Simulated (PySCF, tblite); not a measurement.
# C₃H₁₃GeN₂P: geometry, infrared bands and NMR shifts

Aim: predict the infrared bands and NMR shifts of C₃H₁₃GeN₂P (`CC[CH2][Ge]([NH2])([NH2])[PH2]`).

The runs use tblite 0.8.0 and PySCF 2.14.0, with density-fitted response routines of our own; the level of theory stands in each step. All values are computed, except where a source is named. Atoms count from 0, in the outputs and in this text.

## Step 1: Starting geometry

20 atoms, charge 0, multiplicity 1; geometry from: force field or distance geometry start.

Bonds of the start (Å): C0–C1 1.54, C1–C2 1.53, C2–Ge3 1.96, Ge3–N4 1.88, Ge3–N5 1.87, Ge3–P6 2.28, C0–H7 1.10, C0–H8 1.11, C0–H9 1.11, C1–H10 1.12, C1–H11 1.10, C2–H12 1.11, C2–H13 1.11, N4–H14 1.05, N4–H15 1.05, N5–H16 1.04, N5–H17 1.05, P6–H18 1.46, P6–H19 1.46.

## Step 2: Optimising the geometry with GFN2-xTB

What the job is given:

```
{"job": {"kind": "relax", "xc": "GFN2-xTB", "basis": "xTB"}, "charge": 0, "multiplicity": 1}
C      2.885700     0.545200     0.437500
C      1.354000     0.668800     0.336500
C      0.748400    -0.631300    -0.182700
Ge    -1.202500    -0.459900    -0.311400
N     -1.909500    -0.099800     1.390000
N     -1.916400    -2.073400    -0.932800
P     -1.755500     1.217900    -1.750400
H      3.316700     0.355800    -0.561100
H      3.304600     1.495300     0.828400
H      3.155800    -0.276300     1.132900
H      0.950300     0.883100     1.355400
H      1.099800     1.505100    -0.328200
H      0.976600    -1.472800     0.501100
H      1.138900    -0.852100    -1.202400
H     -2.949500    -0.058500     1.273500
H     -1.608100     0.871100     1.643500
H     -1.453300    -2.260400    -1.846300
H     -1.592100    -2.824700    -0.273800
H     -3.158100     1.209900    -1.358400
H     -1.390700     2.267700    -0.805100
```

Started as:

```sh
> OMP_NUM_THREADS=1 python probes_run.py task.json out
```

The driver reads the jobs from task.json and runs them one after another.

Log:

```text
step      E/eV     max force
  0    -634.78654    1.547
  1    -634.96449    0.951
  2    -635.03871    0.516
  3    -635.05942    0.421
  4    -635.08119    0.438
  5    -635.09833    0.307
  6    -635.11272    0.231
  7    -635.12062    0.165
  8    -635.12759    0.202
  9    -635.13543    0.211
 10    -635.14439    0.228
 11    -635.15337    0.213
 12    -635.16297    0.232
 13    -635.17298    0.281
 14    -635.18219    0.284
 15    -635.19057    0.260
 16    -635.19858    0.229
 17    -635.20600    0.184
 18    -635.21210    0.198
 19    -635.21644    0.182
 20    -635.21966    0.143
 21    -635.22217    0.137
 22    -635.22384    0.117
 23    -635.22507    0.094
 24    -635.22624    0.072
 25    -635.22737    0.074
 26    -635.22832    0.069
 27    -635.22913    0.080
 28    -635.22999    0.088
 29    -635.23097    0.100
 30    -635.23183    0.087
 31    -635.23245    0.055
 32    -635.23297    0.076
 33    -635.23345    0.079
 34    -635.23382    0.057
 35    -635.23402    0.034
 36    -635.23415    0.030
 37    -635.23431    0.037
 38    -635.23452    0.047
 39    -635.23473    0.041
 40    -635.23488    0.023
 41    -635.23500    0.027
 42    -635.23512    0.038
 43    -635.23527    0.039
 44    -635.23540    0.033
 45    -635.23550    0.019
 46    -635.23556    0.025
 47    -635.23562    0.028
 48    -635.23566    0.020
 49    -635.23569    0.011
 50    -635.23571    0.011
 51    -635.23573    0.017
 52    -635.23576    0.022
 53    -635.23580    0.022
 54    -635.23583    0.016
 55    -635.23586    0.012
 56    -635.23588    0.016
 57    -635.23591    0.021
 58    -635.23595    0.022
 59    -635.23600    0.018
 60    -635.23606    0.016
 61    -635.23613    0.023
 62    -635.23621    0.031
 63    -635.23629    0.030
 64    -635.23637    0.025
 65    -635.23643    0.019
 66    -635.23650    0.030
 67    -635.23658    0.042
 68    -635.23667    0.040
 69    -635.23674    0.022
 70    -635.23678    0.014
 71    -635.23680    0.014
 72    -635.23683    0.018
 73    -635.23685    0.015
 74    -635.23687    0.014
 75    -635.23690    0.013
 76    -635.23693    0.018
 77    -635.23697    0.027
 78    -635.23702    0.025
 79    -635.23706    0.013
 80    -635.23709    0.012
 81    -635.23713    0.019
 82    -635.23718    0.032
 83    -635.23726    0.037
 84    -635.23733    0.028
 85    -635.23739    0.016
 86    -635.23743    0.016
 87    -635.23747    0.025
 88    -635.23753    0.031
 89    -635.23759    0.022
 90    -635.23763    0.011
 91    -635.23765    0.011
 92    -635.23768    0.016
 93    -635.23772    0.024
 94    -635.23779    0.028
 95    -635.23788    0.028
 96    -635.23797    0.028
 97    -635.23806    0.027
 98    -635.23816    0.028
 99    -635.23829    0.031
100    -635.23846    0.031
101    -635.23856    0.028
102    -635.23874    0.026
103    -635.23889    0.036
104    -635.23910    0.034
105    -635.23922    0.028
106    -635.23930    0.016
107    -635.23937    0.023
108    -635.23943    0.026
109    -635.23952    0.022
110    -635.23960    0.017
111    -635.23968    0.016
112    -635.23974    0.017
113    -635.23981    0.018
114    -635.23988    0.018
115    -635.23995    0.017
116    -635.24004    0.023
117    -635.24015    0.025
118    -635.24028    0.023
119    -635.24037    0.017
120    -635.24042    0.013
121    -635.24043    0.017
122    -635.24046    0.011
123    -635.24048    0.010
124    -635.24050    0.009
```

The steps of the relaxation: (not every step is listed)

```
step  energy from step 0 (eV)  largest force (eV/Å)
   0                   0.0000                1.5470
   1                  -0.1780                0.9507
   2                  -0.2522                0.5159
   3                  -0.2729                0.4210
   4                  -0.2947                0.4385
   5                  -0.3118                0.3072
   6                  -0.3262                0.2307
   7                  -0.3341                0.1645
   8                  -0.3411                0.2020
  19                  -0.4299                0.1821
  30                  -0.4453                0.0873
  41                  -0.4485                0.0272
  52                  -0.4492                0.0221
  63                  -0.4498                0.0301
  74                  -0.4503                0.0140
  85                  -0.4509                0.0164
  96                  -0.4514                0.0277
 107                  -0.4528                0.0227
 118                  -0.4537                0.0232
 119                  -0.4538                0.0174
 120                  -0.4539                0.0134
 121                  -0.4539                0.0175
 122                  -0.4539                0.0114
 123                  -0.4539                0.0102
 124                  -0.4540                0.0086
```

Close pairs (by a distance rule), those that changed most:

```
  bond  before (Å)  after (Å)  change (Å)
Ge3–P6       2.278      2.355      +0.076
P6–H19       1.459      1.388      -0.071
P6–H18       1.456      1.386      -0.071
C2–Ge3       1.963      2.013      +0.051
N5–H17       1.051      1.010      -0.041
Ge3–N4       1.877      1.838      -0.039
N4–H15       1.048      1.010      -0.038
N4–H14       1.047      1.011      -0.037
```

The next job starts from the end point, and lists it.

## Step 3: Harmonic vibrations with GFN2-xTB

What the job is given:

```
{"job": {"kind": "ir", "xc": "GFN2-xTB", "basis": "xTB"}, "charge": 0, "multiplicity": 1}
C      2.983296     0.600889     0.424073
C      1.471617     0.736214     0.288515
C      0.813323    -0.594170    -0.044813
Ge    -1.173800    -0.414409    -0.313651
N     -1.909743    -0.322643     1.368541
N     -2.049630    -1.878557    -0.991736
P     -1.666520     1.345789    -1.798175
H      3.418569     0.241980    -0.506329
H      3.435638     1.559710     0.668172
H      3.230904    -0.106685     1.212929
H      1.058793     1.122300     1.224039
H      1.239609     1.459165    -0.500075
H      0.991297    -1.313474     0.754377
H      1.254168    -0.999336    -0.957399
H     -2.919278    -0.359683     1.393290
H     -1.609839     0.449003     1.947335
H     -1.779868    -2.158819    -1.923991
H     -2.016669    -2.693381    -0.395680
H     -3.021657     1.064352    -1.734315
H     -1.755360     2.272434    -0.769051
```

Log:

```text
mode    cm-1     km/mol
  1      25.3      0.08
  2      59.5      3.56
  3      80.0      0.19
  4      91.7      8.90
  5     120.7      2.35
  6     136.1      9.46
  7     177.4      9.31
  8     181.0     26.08
  9     185.2      2.78
 10     212.6     11.88
 11     231.6      3.98
 12     233.9     19.40
 13     288.7      4.08
 14     335.7     30.27
 15     529.8    260.07
 16     533.8    192.62
 17     604.2     48.92
 18     642.3      8.63
 19     653.1    132.84
 20     668.4     13.75
 21     687.8     15.02
 22     705.7     30.80
 23     754.0    103.70
 24     793.1     88.39
 25     832.4      6.58
 26     944.5      1.04
 27     992.8     24.11
 28    1073.2      9.03
 29    1112.1     13.53
 30    1132.6     10.95
 31    1205.2      6.46
 32    1224.1      0.15
 33    1281.0      0.09
 34    1342.1      2.34
 35    1414.3      0.63
 36    1458.4      0.67
 37    1487.7     48.80
 38    1488.9      1.96
 39    1496.0      7.87
 40    1502.9      3.27
 41    1505.3      1.55
 42    2265.1    111.00
 43    2341.4    142.38
 44    2934.4     41.31
 45    2956.1     24.29
 46    2961.4     74.38
 47    2976.5     38.38
 48    3027.0     49.27
 49    3028.6     51.83
 50    3033.8     34.75
 51    3423.6      2.57
 52    3426.4      0.46
 53    3452.0      2.83
 54    3456.4      3.61
```

Which atoms move in the most intense modes:

```
cm⁻¹  km/mol                                   atoms
 530   260.1                       N4 57 %, H14 12 %
 534   192.6             N5 53 %, H16 13 %, H17 11 %
 653   132.8   H17 21 %, H16 18 %, N5 18 %, Ge3 12 %
 754   103.7  H14 23 %, H15 17 %, H17 16 %, H16 11 %
 793    88.4  H16 26 %, H17 22 %, H15 18 %, H14 16 %
2265   111.0                      H19 65 %, H18 32 %
2341   142.4                      H18 65 %, H19 31 %
2961    74.4                      H10 65 %, H13 24 %
```

## Step 4: Shielding tensors: PBE0/pcSseg-1

Settings changed since step 3:

```diff
@@ -1,2 +1,2 @@
-{"job": {"kind": "ir", "xc": "GFN2-xTB", "basis": "xTB"}, "charge": 0, "multiplicity": 1}
+{"job": {"kind": "nmr", "xc": "PBE0", "basis": "pcSseg-1"}, "charge": 0, "multiplicity": 1}
 C      2.983296     0.600889     0.424073
```

With the program's defaults for keys left out, this is: GIAO PBE0/pcSseg-1 NMR shielding, non-relativistic, gas phase.

Log:

```text
coarse grid: 71744 points
cycle   1  E = -2648.9816509490  dE = -2.860e-01  |g| = 1.059e+00  |ddm| = 3.955e+00
cycle   2  E = -2648.8815978447  dE =  1.001e-01  |g| = 1.249e+00  |ddm| = 1.468e+00
cycle   3  E = -2649.1129469068  dE = -2.313e-01  |g| = 1.346e-01  |ddm| = 9.743e-01
cycle   4  E = -2649.1164205849  dE = -3.474e-03  |g| = 5.775e-02  |ddm| = 1.667e-01
cycle   5  E = -2649.1170967438  dE = -6.762e-04  |g| = 9.845e-03  |ddm| = 5.719e-02
cycle   6  E = -2649.1171203178  dE = -2.357e-05  |g| = 2.443e-03  |ddm| = 1.394e-02
cycle   7  E = -2649.1171216971  dE = -1.379e-06  |g| = 5.035e-04  |ddm| = 2.848e-03
final grid: 150408 points
cycle   8  E = -2649.1171731038  dE = -1.250e-07  |g| = 5.763e-04  |ddm| = 3.141e-03
cycle   9  E = -2649.1171730418  dE =  6.192e-08  |g| = 7.973e-04  |ddm| = 1.242e-03
cycle  10  E = -2649.1171731806  dE = -1.388e-07  |g| = 6.359e-05  |ddm| = 6.830e-04
cycle  11  E = -2649.1171731815  dE = -9.268e-10  |g| = 1.624e-05  |ddm| = 7.311e-05
converged SCF energy = -2649.1171731815

GIAO shielding tensors (ppm)
atom      isotropic    diamagn.    paramagn.     s11        s22        s33       span
  0 C      166.058     245.150     -79.092    151.361    158.338    188.475     37.114
  1 C      164.349     249.345     -84.997    156.458    163.595    172.992     16.534
  2 C      153.759     255.690    -101.931    135.931    149.373    175.974     40.042
  3 Ge    1243.505    2758.131   -1514.626   1191.424   1215.530   1323.559    132.135
  4 N      236.990     320.744     -83.754    210.122    242.442    258.405     48.283
  5 N      245.772     320.800     -75.028    210.601    257.598    269.117     58.517
  6 P      582.251     967.569    -385.318    522.391    603.736    620.627     98.236
  7 H       30.783      29.046       1.737     26.576     29.043     36.730     10.154
  8 H       30.357      27.660       2.697     25.364     27.454     38.253     12.889
  9 H       30.731      29.090       1.640     26.439     28.989     36.764     10.325
 10 H       30.516      34.006      -3.490     24.347     32.457     34.743     10.396
 11 H       30.391      33.371      -2.980     23.554     32.800     34.819     11.265
 12 H       30.627      34.576      -3.950     26.149     30.375     35.356      9.207
 13 H       30.879      34.575      -3.697     26.245     30.894     35.496      9.251
 14 H       31.308      31.610      -0.302     23.828     27.222     42.874     19.046
 15 H       31.511      34.446      -2.935     23.491     28.541     42.501     19.010
 16 H       31.747      32.554      -0.807     23.785     27.745     43.713     19.928
 17 H       31.479      32.415      -0.937     23.606     26.819     44.011     20.405
 18 H       30.430      29.694       0.736     25.229     27.895     38.165     12.936
 19 H       30.657      30.656       0.001     25.575     28.475     37.921     12.346
```

Run time: 98 s. Hardware: 1 thread of Arm Neoverse N1, shared host; peak memory 1.1 GiB.

Shifts follow as δ = σ(reference) − σ, with reference shieldings (ppm) from runs at the same level and on the same kind of geometry: ¹H TMS 31.72, ¹³C TMS 186.9, ¹⁵N NH3 267.7, ³¹P H3PO4 318.4, ⁷³Ge GeMe4 1331. The references are single molecules in the gas phase, so shifts against H2O, NH3, PH3, H3PO4 or CFCl3 are not on the usual liquid scales and can be off by tens of ppm. Atoms listed in one row are averaged.

```
             atoms                            environment  σ (ppm)  δ (ppm)
                C2                   sp3 CH2 bonded to Ge    153.8     33.2
                C1                                sp3 CH2    164.3     22.6
                C0                          methyl carbon    166.1     20.9
          H10, H11                 hydrogen on an sp3 CH2    30.45     1.26
          H18, H19  hydrogen on a phosphorus bonded to Ge    30.54     1.17
        H7, H8, H9            hydrogen on a methyl carbon    30.62     1.09
          H12, H13    hydrogen on an sp3 CH2 bonded to Ge    30.75     0.96
H14, H15, H16, H17    hydrogen on a nitrogen bonded to Ge    31.51     0.21
               Ge3          germanium bonded to C, 2 N, P     1244       87
            N4, N5             nitrogen bonded to Ge, 2 H    241.4     26.3
                P6           phosphorus bonded to Ge, 2 H    582.3   -263.9
```

Charges from the same density, by scheme (e):

```
 atoms  Mulliken    IAO  Hirshfeld  ESP fit
    C0     -0.24  -0.41      -0.12    -0.48
    C1     -0.30  -0.24      -0.07     0.33
    C2     -0.50  -0.51      -0.15    -0.37
   Ge3      0.83   0.96       0.42     0.70
N4, N5     -0.67  -0.81      -0.33    -0.94
    P6     -0.11  -0.15      -0.05    -0.37
```

Mayer bond orders: C0–C1 1.06, C1–C2 1.02, C2–Ge3 0.90, Ge3–N4 0.93, Ge3–N5 0.95, Ge3–P6 0.97.

The fields below are evaluated on a grid from the run's orbitals.

Frontier orbitals at PBE0/pcSseg-1, with the share of their density that lies nearest to each atom:

```
orbital  energy (eV)                      lies on
   HOMO        -6.58    P6 34 %; N4 28 %; Ge3 7 %
   LUMO         0.69  P6 21 %; Ge3 14 %; H18 11 %
```

ELF in a plane through or near 6 of the atoms.

Ten even steps from ' ' (0.00) to '@' (1.00):
```
                                                        
                                                        
                                                        
                            ..##%%%%::                  
                            ++@@@@@@**                  
                            --@@@@@@==    ..            
        ::**--      ----      ==##**::..::::            
      ++@@@@@@--  --####--    ::----::......            
      ##@@@@@@##++++--**--  ::--::----..                
      ::**%%++::##%%::++**====::**==....                
        ..--::**++%%##@@**##**----**..--==++..          
          --****==..====**--%%::::..##%%%%@@**..        
          ..----..  --****++==::--**##==%%%%**..        
                    ..--==::    ..==%%@@%%++::          
                      ....        --@@@@@@==            
                                  ..##%%**..            
                                                        
                                                        
                                                        
                                                        
```
The map spans 12.7 Å across and 10.4 Å up, centred on the molecule. Atoms in the plane (x, y in Å): C0 (-3.1, -0.1), C1 (-1.6, 0.4), C2 (-0.7, -0.8), Ge3 (1.3, -0.2), H8 (-3.8, 0.8), H17 (2.6, -2.2).

On the surface of density 0.002 e/bohr³ the electrostatic potential runs from -1.48 V near N5 to 1.37 V near H15.

## Step 5: What came out

```
                                                               quantity                             value
                              strongest single infrared mode (GFN2-xTB)              530 cm⁻¹, 260 km/mol
                                           zero-point energy (GFN2-xTB)                     99.7 kcal/mol
                                 ¹³C shifts against TMS (PBE0/pcSseg-1)              33.2, 22.6, 20.9 ppm
 ¹H shifts against TMS (PBE0/pcSseg-1, means over atoms taken as alike)  1.26, 1.17, 1.09, 0.96, 0.21 ppm
                              ⁷³Ge shifts against GeMe4 (PBE0/pcSseg-1)                            87 ppm
¹⁵N shifts against NH3 (PBE0/pcSseg-1, means over atoms taken as alike)                          26.3 ppm
                               ³¹P shifts against H3PO4 (PBE0/pcSseg-1)                        -263.9 ppm
                                  surface potential, least and greatest                -1.48 V and 1.37 V
```

What this shows: Over 124 steps the energy fell by 0.454 eV; of the close pairs, Ge3–P6 changed most, 2.278 to 2.355 Å. All 54 modes are real, so the xTB geometry is a minimum. The strongest single mode, at 530 cm⁻¹, moves mainly N4. GFN2-xTB is a fitted tight-binding method: band positions and strengths are rough. Its intensities can rank the bands wrongly. At PBE0/pcSseg-1: Shielding is most anisotropic at Ge3 (span 132 ppm, paramagnetic term -1515 ppm). Spin-orbit coupling is left out, which matters for shieldings and couplings at and beside the heavy atoms.
